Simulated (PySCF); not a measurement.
# C₄H₇BO: core binding energies at several levels of theory, part 3 of 4

PySCF 2.14.0. Atoms count from 0. Earlier steps stand in the parts before.

## 7. Core holes by ΔSCF: HF, X2C

Job settings and geometry (Å):

```
{"job": {"kind": "xps", "xc": "HF"}, "charge": 0, "multiplicity": 1}
B     -1.239108    -1.094784    -0.825311
C     -0.858736     0.305972    -0.295212
C     -1.769480     1.298957    -0.408094
O      0.257141     0.580829     0.442622
C      1.354251    -0.204328     0.343308
C      2.391634    -0.069345     1.167525
H     -2.196996    -1.172225    -1.553454
H     -0.648340    -2.097412    -0.505886
H     -2.684672     1.131001    -0.975475
H     -1.620425     2.267234     0.080070
H      1.339331    -0.938677    -0.469496
H      3.270678    -0.699685     1.035237
H      2.381066     0.668124     1.972671
```

Method: delta-SCF UKS HF, pcX-2 on the ionised atom, pcseg-1 elsewhere, spin-free X2C.

What it wrote:

```text
ground state, core basis on atom 0 (B), 150 functions
  cycle   1  E = -254.98166316  |g| = 5.30e-01
  cycle   2  E = -255.06184749  |g| = 2.18e-01
  cycle   3  E = -255.07287717  |g| = 7.53e-02
  cycle   4  E = -255.07450233  |g| = 1.29e-02
  cycle   5  E = -255.07456194  |g| = 4.32e-03
  cycle   6  E = -255.07457007  |g| = 1.44e-03
  cycle   7  E = -255.07457165  |g| = 7.41e-04
  cycle   8  E = -255.07457195  |g| = 1.91e-04
  E(ground) = -255.07457195 Eh
hole in B 1s of atom 0
  cycle   1  E = -247.45664670  |g| = 1.14e+00
  cycle   2  E = -247.51100327  |g| = 8.23e-01
  cycle   3  E = -247.83467842  |g| = 2.45e-01
  cycle   4  E = -247.86807048  |g| = 5.16e-02
  cycle   5  E = -247.87193846  |g| = 3.16e-02
  cycle   6  E = -247.87518445  |g| = 2.79e-02
  cycle   7  E = -247.87766643  |g| = 2.93e-02
  cycle   8  E = -247.87394095  |g| = 2.55e-02
  cycle   9  E = -247.86810268  |g| = 1.93e-02
  cycle  10  E = -247.86821435  |g| = 1.02e-02
  cycle  11  E = -247.86838145  |g| = 4.62e-03
  cycle  12  E = -247.86844523  |g| = 1.94e-03
  cycle  13  E = -247.86845539  |g| = 1.20e-03
  cycle  14  E = -247.86845938  |g| = 8.22e-04
  cycle  15  E = -247.86846228  |g| = 4.66e-04
  E(ion) = -247.86846228 Eh   <S^2> = 0.8009   hole on atom = 1.000   binding energy = 196.088 eV
ground state, core basis on atom 1 (C), 150 functions
  cycle   1  E = -255.08783091  |g| = 3.17e-02
  cycle   2  E = -255.08797287  |g| = 6.27e-03
  cycle   3  E = -255.08798330  |g| = 3.24e-03
  cycle   4  E = -255.08798590  |g| = 5.51e-04
  cycle   5  E = -255.08798609  |g| = 2.17e-04
  E(ground) = -255.08798609 Eh
hole in C 1s of atom 1
  cycle   1  E = -243.79620068  |g| = 1.50e+00
  cycle   2  E = -244.08182191  |g| = 9.15e-01
  cycle   3  E = -244.35658768  |g| = 1.42e-01
  cycle   4  E = -244.36619339  |g| = 3.66e-02
  cycle   5  E = -244.36753950  |g| = 2.23e-02
  cycle   6  E = -244.36894798  |g| = 1.71e-02
  cycle   7  E = -244.37035557  |g| = 1.42e-02
  cycle   8  E = -244.37164571  |g| = 1.19e-02
  cycle   9  E = -244.37317009  |g| = 6.49e-03
  cycle  10  E = -244.37358173  |g| = 2.86e-03
  cycle  11  E = -244.37359890  |g| = 1.86e-03
  cycle  12  E = -244.37361488  |g| = 1.28e-03
  cycle  13  E = -244.37361972  |g| = 1.04e-03
  cycle  14  E = -244.37362401  |g| = 1.00e-03
  cycle  15  E = -244.37362771  |g| = 9.74e-04
  cycle  16  E = -244.37363473  |g| = 9.59e-04
  cycle  17  E = -244.37365511  |g| = 9.16e-04
  cycle  18  E = -244.37372020  |g| = 6.98e-04
  cycle  19  E = -244.37374767  |g| = 3.42e-04
  cycle  20  E = -244.37375078  |g| = 1.24e-04
  E(ion) = -244.37375078 Eh   <S^2> = 1.0864   hole on atom = 1.000   binding energy = 291.549 eV
ground state, core basis on atom 2 (C), 150 functions
  cycle   1  E = -255.08326160  |g| = 2.60e-02
  cycle   2  E = -255.08333094  |g| = 6.99e-03
  cycle   3  E = -255.08334081  |g| = 3.60e-03
  cycle   4  E = -255.08334378  |g| = 4.82e-04
  E(ground) = -255.08334378 Eh
hole in C 1s of atom 2
  cycle   1  E = -243.82474927  |g| = 1.49e+00
  cycle   2  E = -244.13059458  |g| = 9.08e-01
  cycle   3  E = -244.40668039  |g| = 1.32e-01
  cycle   4  E = -244.41593598  |g| = 5.02e-02
  cycle   5  E = -244.41770044  |g| = 2.51e-02
  cycle   6  E = -244.41909178  |g| = 1.54e-02
  cycle   7  E = -244.41980858  |g| = 1.11e-02
  cycle   8  E = -244.42042685  |g| = 8.53e-03
  cycle   9  E = -244.42097680  |g| = 4.69e-03
  cycle  10  E = -244.42115909  |g| = 2.54e-03
  cycle  11  E = -244.42119604  |g| = 1.77e-03
  cycle  12  E = -244.42121102  |g| = 1.63e-03
  cycle  13  E = -244.42122329  |g| = 1.58e-03
  cycle  14  E = -244.42124038  |g| = 1.55e-03
  cycle  15  E = -244.42129491  |g| = 1.43e-03
  cycle  16  E = -244.42143739  |g| = 8.09e-04
  cycle  17  E = -244.42144206  |g| = 3.84e-04
  E(ion) = -244.42144206 Eh   <S^2> = 0.9677   hole on atom = 1.000   binding energy = 290.125 eV
ground state, core basis on atom 3 (O), 150 functions
  cycle   1  E = -255.11665758  |g| = 4.09e-02
  cycle   2  E = -255.11684081  |g| = 1.11e-02
  cycle   3  E = -255.11686195  |g| = 6.16e-03
  cycle   4  E = -255.11687013  |g| = 5.80e-04
  cycle   5  E = -255.11687028  |g| = 2.46e-04
  E(ground) = -255.11687028 Eh
hole in O 1s of atom 3
  cycle   1  E = -234.50561481  |g| = 2.21e+00
  cycle   2  E = -235.00183318  |g| = 1.21e+00
  cycle   3  E = -235.32876248  |g| = 1.24e-01
  cycle   4  E = -235.33418300  |g| = 3.57e-02
  cycle   5  E = -235.33484039  |g| = 1.46e-02
  cycle   6  E = -235.33509438  |g| = 6.45e-03
  cycle   7  E = -235.33514650  |g| = 2.25e-03
  cycle   8  E = -235.33515786  |g| = 1.51e-03
  cycle   9  E = -235.33516629  |g| = 1.39e-03
  cycle  10  E = -235.33517442  |g| = 1.37e-03
  cycle  11  E = -235.33518408  |g| = 1.35e-03
  cycle  12  E = -235.33522562  |g| = 1.29e-03
  cycle  13  E = -235.33537714  |g| = 1.05e-03
  cycle  14  E = -235.33541520  |g| = 6.84e-04
  cycle  15  E = -235.33542266  |g| = 4.14e-04
  E(ion) = -235.33542266 Eh   <S^2> = 0.8247   hole on atom = 1.000   binding energy = 538.281 eV
ground state, core basis on atom 4 (C), 150 functions
  cycle   1  E = -255.08699006  |g| = 4.53e-02
  cycle   2  E = -255.08721018  |g| = 2.49e-02
  cycle   3  E = -255.08731795  |g| = 4.04e-03
  cycle   4  E = -255.08732183  |g| = 8.55e-04
  cycle   5  E = -255.08732210  |g| = 3.74e-04
  E(ground) = -255.08732210 Eh
hole in C 1s of atom 4
  cycle   1  E = -243.78401189  |g| = 1.49e+00
  cycle   2  E = -244.07547474  |g| = 9.06e-01
  cycle   3  E = -244.34131360  |g| = 1.40e-01
  cycle   4  E = -244.35115642  |g| = 3.96e-02
  cycle   5  E = -244.35282998  |g| = 2.54e-02
  cycle   6  E = -244.35483159  |g| = 2.08e-02
  cycle   7  E = -244.35674259  |g| = 1.89e-02
  cycle   8  E = -244.35867610  |g| = 1.65e-02
  cycle   9  E = -244.36202630  |g| = 7.51e-03
  cycle  10  E = -244.36205409  |g| = 4.58e-03
[... 30 cycles left out ...]
  cycle  41  E = -244.36208809  |g| = 1.20e-03
  cycle  42  E = -244.36207503  |g| = 8.40e-04
  cycle  43  E = -244.36095588  |g| = 9.04e-03
  cycle  44  E = -244.36205954  |g| = 1.30e-03
  cycle  45  E = -244.36204402  |g| = 1.10e-03
  cycle  46  E = -244.36202386  |g| = 1.21e-03
  cycle  47  E = -244.36202772  |g| = 1.22e-03
  cycle  48  E = -244.36212718  |g| = 2.02e-03
  cycle  49  E = -244.36210250  |g| = 1.71e-03
  cycle  50  E = -244.36205078  |g| = 1.47e-03
hole again with damping 0.5
  cycle   1  E = -243.78401189  |g| = 1.49e+00
  cycle   2  E = -244.07547474  |g| = 9.06e-01
  cycle   3  E = -244.34470512  |g| = 1.16e-01
  cycle   4  E = -244.34954070  |g| = 5.00e-02
  cycle   5  E = -244.35096142  |g| = 3.60e-02
  cycle   6  E = -244.35282254  |g| = 2.53e-02
  cycle   7  E = -244.35456371  |g| = 2.16e-02
  cycle   8  E = -244.35691629  |g| = 1.85e-02
  cycle   9  E = -244.35917102  |g| = 1.53e-02
  cycle  10  E = -244.36205231  |g| = 9.48e-03
[... 60 cycles left out ...]
  cycle  71  E = -244.36217636  |g| = 3.02e-03
  cycle  72  E = -244.36217030  |g| = 2.97e-03
  cycle  73  E = -244.36215536  |g| = 2.62e-03
  cycle  74  E = -244.36217228  |g| = 2.93e-03
  cycle  75  E = -244.36216444  |g| = 2.66e-03
  cycle  76  E = -244.36184425  |g| = 2.73e-03
  cycle  77  E = -244.36211604  |g| = 2.03e-03
  cycle  78  E = -244.36213313  |g| = 2.31e-03
  cycle  79  E = -244.36216022  |g| = 2.87e-03
  cycle  80  E = -244.36214499  |g| = 2.44e-03
hole again, all orbitals by overlap
  cycle   1  E = -243.78401189  |g| = 1.49e+00
  cycle   2  E = -244.07547474  |g| = 9.06e-01
  cycle   3  E = -244.34470512  |g| = 1.16e-01
  cycle   4  E = -244.34954070  |g| = 5.00e-02
  cycle   5  E = -244.35096142  |g| = 3.60e-02
  cycle   6  E = -244.35282254  |g| = 2.53e-02
  cycle   7  E = -244.35456371  |g| = 2.16e-02
  cycle   8  E = -244.35691629  |g| = 1.85e-02
  cycle   9  E = -244.35917102  |g| = 1.53e-02
  cycle  10  E = -244.36205231  |g| = 9.48e-03
[... 60 cycles left out ...]
  cycle  71  E = -244.36217636  |g| = 3.02e-03
  cycle  72  E = -244.36217030  |g| = 2.97e-03
  cycle  73  E = -244.36215536  |g| = 2.62e-03
  cycle  74  E = -244.36217228  |g| = 2.93e-03
  cycle  75  E = -244.36216444  |g| = 2.66e-03
  cycle  76  E = -244.36184425  |g| = 2.73e-03
  cycle  77  E = -244.36211604  |g| = 2.03e-03
  cycle  78  E = -244.36213313  |g| = 2.31e-03
  cycle  79  E = -244.36216022  |g| = 2.87e-03
  cycle  80  E = -244.36214499  |g| = 2.44e-03
  E(ion) = -244.36214499 Eh   <S^2> = 1.1298   hole on atom = 1.000   binding energy = 291.847 eV
ground state, core basis on atom 5 (C), 150 functions
  cycle   1  E = -255.08380687  |g| = 2.51e-02
  cycle   2  E = -255.08386332  |g| = 5.86e-03
  cycle   3  E = -255.08386979  |g| = 3.29e-03
  cycle   4  E = -255.08387217  |g| = 4.57e-04
  E(ground) = -255.08387217 Eh
hole in C 1s of atom 5
  cycle   1  E = -243.86233319  |g| = 1.49e+00
  cycle   2  E = -244.20373914  |g| = 8.31e-01
  cycle   3  E = -244.42849912  |g| = 1.22e-01
  cycle   4  E = -244.43567932  |g| = 4.44e-02
  cycle   5  E = -244.43696337  |g| = 2.16e-02
  cycle   6  E = -244.43789789  |g| = 1.26e-02
  cycle   7  E = -244.43832075  |g| = 7.96e-03
  cycle   8  E = -244.43858968  |g| = 5.17e-03
  cycle   9  E = -244.43873620  |g| = 2.23e-03
  cycle  10  E = -244.43875897  |g| = 1.11e-03
  cycle  11  E = -244.43876441  |g| = 7.28e-04
  cycle  12  E = -244.43876681  |g| = 6.19e-04
  cycle  13  E = -244.43876845  |g| = 5.92e-04
  cycle  14  E = -244.43877006  |g| = 5.89e-04
  cycle  15  E = -244.43877203  |g| = 5.88e-04
  cycle  16  E = -244.43877598  |g| = 5.86e-04
  cycle  17  E = -244.43878572  |g| = 5.81e-04
  cycle  18  E = -244.43881649  |g| = 5.57e-04
  cycle  19  E = -244.43884218  |g| = 4.44e-04
  cycle  20  E = -244.43885526  |g| = 9.68e-04
  cycle  21  E = -244.43884505  |g| = 8.07e-04
  cycle  22  E = -244.43885831  |g| = 3.80e-04
  E(ion) = -244.43885831 Eh   <S^2> = 0.8610   hole on atom = 1.000   binding energy = 289.666 eV
```

It took 53 s on 1 thread of Arm Neoverse V2, shared host; peak memory 0.58 GiB.

Why it failed: The run did not converge. Numbers from the part that failed are no properties of the molecule.

## 8. Core-electron binding energies: SCAN, X2C

Same as in step 7 but for these lines:

```diff
@@ -1,2 +1,2 @@
-{"job": {"kind": "xps", "xc": "HF"}, "charge": 0, "multiplicity": 1}
+{"job": {"kind": "xps", "basis": "pcX-1"}, "charge": 0, "multiplicity": 1}
 B     -1.239108    -1.094784    -0.825311
```

Level: delta-SCF UKS SCAN, pcX-1 on the ionised atom, pcseg-1 elsewhere, spin-free X2C.

What it wrote:

```text
ground state, core basis on atom 0 (B), 129 functions
  cycle   1  E = -256.50064912  |g| = 5.04e-01
  cycle   2  E = -256.44647904  |g| = 7.03e-01
  cycle   3  E = -256.55781519  |g| = 1.31e-01
  cycle   4  E = -256.56178423  |g| = 2.40e-02
  cycle   5  E = -256.56192319  |g| = 8.47e-03
  cycle   6  E = -256.56194103  |g| = 4.06e-03
  cycle   7  E = -256.56194526  |g| = 2.10e-03
  cycle   8  E = -256.56194559  |g| = 4.60e-04
  E(ground) = -256.57465954 Eh
hole in B 1s of atom 0
  cycle   1  E = -248.94496482  |g| = 1.15e+00
  cycle   2  E = -247.25705769  |g| = 1.90e+00
  cycle   3  E = -249.17777408  |g| = 5.60e-01
  cycle   4  E = -248.74969257  |g| = 8.01e-01
  cycle   5  E = -249.31637417  |g| = 2.79e-01
  cycle   6  E = -249.33837444  |g| = 2.21e-01
  cycle   7  E = -249.35250639  |g| = 2.30e-01
  cycle   8  E = -249.36920204  |g| = 1.81e-01
  cycle   9  E = -249.38081669  |g| = 1.39e-01
  cycle  10  E = -249.39030932  |g| = 8.75e-02
  cycle  11  E = -249.39661572  |g| = 3.38e-02
  cycle  12  E = -249.39693800  |g| = 2.67e-02
  cycle  13  E = -249.39752453  |g| = 1.09e-02
  cycle  14  E = -249.39764245  |g| = 3.81e-03
  cycle  15  E = -249.39766309  |g| = 3.22e-03
  cycle  16  E = -249.39767685  |g| = 1.24e-03
  cycle  17  E = -249.39768005  |g| = 4.90e-04
  E(ion) = -249.40943092 Eh   <S^2> = 1.5102   hole on atom = 1.000   binding energy = 194.976 eV
ground state, core basis on atom 1 (C), 129 functions
  cycle   1  E = -256.56338098  |g| = 3.02e-02
  cycle   2  E = -256.56309050  |g| = 4.31e-02
  cycle   3  E = -256.56349943  |g| = 1.13e-02
  cycle   4  E = -256.56351892  |g| = 8.45e-03
  cycle   5  E = -256.56353879  |g| = 1.29e-03
  cycle   6  E = -256.56353932  |g| = 4.25e-04
  E(ground) = -256.57552194 Eh
hole in C 1s of atom 1
  cycle   1  E = -245.26133083  |g| = 1.51e+00
  cycle   2  E = -242.72557875  |g| = 2.48e+00
  cycle   3  E = -245.38960138  |g| = 8.34e-01
  cycle   4  E = -245.67205256  |g| = 5.11e-01
  cycle   5  E = -245.78067085  |g| = 2.84e-01
  cycle   6  E = -245.82511655  |g| = 1.48e-01
  cycle   7  E = -245.83370137  |g| = 4.20e-02
  cycle   8  E = -245.83458578  |g| = 1.93e-02
  cycle   9  E = -245.83494014  |g| = 1.01e-02
  cycle  10  E = -245.83516493  |g| = 8.09e-03
  cycle  11  E = -245.83536631  |g| = 8.97e-03
  cycle  12  E = -245.83558232  |g| = 8.11e-03
  cycle  13  E = -245.83600467  |g| = 1.11e-02
  cycle  14  E = -245.83606984  |g| = 4.05e-03
  cycle  15  E = -245.83614069  |g| = 5.57e-03
  cycle  16  E = -245.83611529  |g| = 6.15e-03
  cycle  17  E = -245.83617728  |g| = 3.60e-03
  cycle  18  E = -245.83620004  |g| = 2.82e-03
  cycle  19  E = -245.83620924  |g| = 1.04e-03
  cycle  20  E = -245.83620720  |g| = 1.37e-03
  cycle  21  E = -245.83621010  |g| = 5.85e-04
  cycle  22  E = -245.83621024  |g| = 2.86e-04
  E(ion) = -245.84611191 Eh   <S^2> = 0.9557   hole on atom = 1.000   binding energy = 291.962 eV
ground state, core basis on atom 2 (C), 129 functions
  cycle   1  E = -256.56311899  |g| = 5.53e-02
  cycle   2  E = -256.55944879  |g| = 1.26e-01
  cycle   3  E = -256.56378329  |g| = 1.66e-02
  cycle   4  E = -256.56385464  |g| = 6.84e-03
  cycle   5  E = -256.56386208  |g| = 2.94e-03
  cycle   6  E = -256.56386543  |g| = 8.01e-04
  cycle   7  E = -256.56386678  |g| = 1.96e-04
  E(ground) = -256.57571692 Eh
hole in C 1s of atom 2
  cycle   1  E = -245.29862451  |g| = 1.50e+00
  cycle   2  E = -243.78139520  |g| = 2.07e+00
  cycle   3  E = -245.62004506  |g| = 6.85e-01
  cycle   4  E = -245.77947915  |g| = 4.42e-01
  cycle   5  E = -245.88067857  |g| = 1.59e-01
  cycle   6  E = -245.89417515  |g| = 8.56e-02
  cycle   7  E = -245.89723592  |g| = 1.85e-02
  cycle   8  E = -245.89754213  |g| = 6.19e-03
  cycle   9  E = -245.89760139  |g| = 5.68e-03
  cycle  10  E = -245.89764070  |g| = 4.14e-03
  cycle  11  E = -245.89768578  |g| = 3.45e-03
  cycle  12  E = -245.89772700  |g| = 2.64e-03
  cycle  13  E = -245.89777184  |g| = 1.61e-03
  cycle  14  E = -245.89777873  |g| = 9.36e-04
  cycle  15  E = -245.89778203  |g| = 4.70e-04
  E(ion) = -245.90848894 Eh   <S^2> = 0.8481   hole on atom = 1.000   binding energy = 290.270 eV
ground state, core basis on atom 3 (O), 129 functions
  cycle   1  E = -256.56490812  |g| = 4.31e-02
  cycle   2  E = -256.56277603  |g| = 8.93e-02
  cycle   3  E = -256.56527619  |g| = 1.38e-02
  cycle   4  E = -256.56531257  |g| = 9.41e-03
  cycle   5  E = -256.56533223  |g| = 2.22e-03
  cycle   6  E = -256.56533230  |g| = 4.56e-04
  E(ground) = -256.57465786 Eh
hole in O 1s of atom 3
  cycle   1  E = -235.91867687  |g| = 2.23e+00
  cycle   2  E = -234.87648058  |g| = 2.47e+00
  cycle   3  E = -236.40615890  |g| = 8.05e-01
  cycle   4  E = -236.53273446  |g| = 6.12e-01
  cycle   5  E = -236.74348313  |g| = 8.98e-02
  cycle   6  E = -236.74677122  |g| = 3.16e-02
  cycle   7  E = -236.74726716  |g| = 1.60e-02
  cycle   8  E = -236.74739477  |g| = 7.04e-03
  cycle   9  E = -236.74742172  |g| = 1.73e-03
  cycle  10  E = -236.74742414  |g| = 8.07e-04
  cycle  11  E = -236.74742579  |g| = 5.89e-04
  cycle  12  E = -236.74742899  |g| = 4.45e-04
  E(ion) = -236.75724255 Eh   <S^2> = 0.7624   hole on atom = 1.000   binding energy = 539.259 eV
ground state, core basis on atom 4 (C), 129 functions
  cycle   1  E = -256.56359432  |g| = 3.39e-02
  cycle   2  E = -256.56288176  |g| = 6.17e-02
  cycle   3  E = -256.56377719  |g| = 1.12e-02
  cycle   4  E = -256.56379678  |g| = 7.15e-03
  cycle   5  E = -256.56380938  |g| = 2.25e-03
  cycle   6  E = -256.56381175  |g| = 4.23e-04
  E(ground) = -256.57570404 Eh
hole in C 1s of atom 4
  cycle   1  E = -245.26038649  |g| = 1.51e+00
  cycle   2  E = -243.57925207  |g| = 2.30e+00
  cycle   3  E = -245.61366751  |g| = 5.82e-01
  cycle   4  E = -245.51498405  |g| = 6.64e-01
  cycle   5  E = -245.78989220  |g| = 2.67e-01
  cycle   6  E = -245.81907429  |g| = 1.32e-01
  cycle   7  E = -245.82628236  |g| = 5.03e-02
  cycle   8  E = -245.82776458  |g| = 1.67e-02
  cycle   9  E = -245.82806409  |g| = 9.33e-03
  cycle  10  E = -245.82827968  |g| = 7.46e-03
  cycle  11  E = -245.82846125  |g| = 5.14e-03
  cycle  12  E = -245.82853040  |g| = 2.37e-03
  cycle  13  E = -245.82853522  |g| = 1.22e-03
  cycle  14  E = -245.82854041  |g| = 5.18e-04
  cycle  15  E = -245.82854131  |g| = 4.74e-04
  E(ion) = -245.83914035 Eh   <S^2> = 0.8498   hole on atom = 1.000   binding energy = 292.157 eV
ground state, core basis on atom 5 (C), 129 functions
  cycle   1  E = -256.56326928  |g| = 5.65e-02
  cycle   2  E = -256.56033580  |g| = 1.17e-01
  cycle   3  E = -256.56398572  |g| = 1.34e-02
  cycle   4  E = -256.56401105  |g| = 8.55e-03
  cycle   5  E = -256.56402692  |g| = 2.33e-03
  cycle   6  E = -256.56402858  |g| = 7.34e-04
  cycle   7  E = -256.56403015  |g| = 1.47e-04
  E(ground) = -256.57582251 Eh
hole in C 1s of atom 5
  cycle   1  E = -245.33465348  |g| = 1.50e+00
  cycle   2  E = -244.22748121  |g| = 1.94e+00
  cycle   3  E = -245.71792467  |g| = 6.02e-01
  cycle   4  E = -245.83612993  |g| = 3.99e-01
  cycle   5  E = -245.90528512  |g| = 1.12e-01
  cycle   6  E = -245.91002088  |g| = 5.09e-02
  cycle   7  E = -245.91120776  |g| = 1.39e-02
  cycle   8  E = -245.91127447  |g| = 9.63e-03
  cycle   9  E = -245.91132921  |g| = 2.87e-03
  cycle  10  E = -245.91133760  |g| = 1.39e-03
  cycle  11  E = -245.91133975  |g| = 8.33e-04
  cycle  12  E = -245.91134030  |g| = 3.35e-04
  E(ion) = -245.92258877 Eh   <S^2> = 0.7787   hole on atom = 1.000   binding energy = 289.889 eV
```

It took 30 s on 1 thread of Arm Neoverse V2, shared host; peak memory 0.58 GiB.

The holes in one table. −ε is the ground-state orbital energy:

| hole | stands for | environment | ΔSCF (eV) | −ε (eV) | ⟨S²⟩ |
| --- | --- | --- | --- | --- | --- |
| B1s on B0 | B0 | boron bonded to C, 2 H | 194.98 (doubtful) | 180.3 | 1.510 |
| C1s on C1 | C1 | alkene carbon bearing oxygen | 291.96 (doubtful) | 275.2 | 0.956 |
| C1s on C2 | C2 | β carbon of an enol-ether or enamine type C=C | 290.27 | 274.2 | 0.848 |
| O1s on O3 | O3 | ether oxygen | 539.26 | 517.8 | 0.762 |
| C1s on C4 | C4 | alkene carbon bearing oxygen | 292.16 | 275.2 | 0.850 |
| C1s on C5 | C5 | β carbon of an enol-ether or enamine type C=C | 289.89 | 273.2 | 0.779 |

Doubtful: the ion did not converge, its hole moved, or its ⟨S²⟩ is well above 0.75.

(Continued in part 4 of 4.)
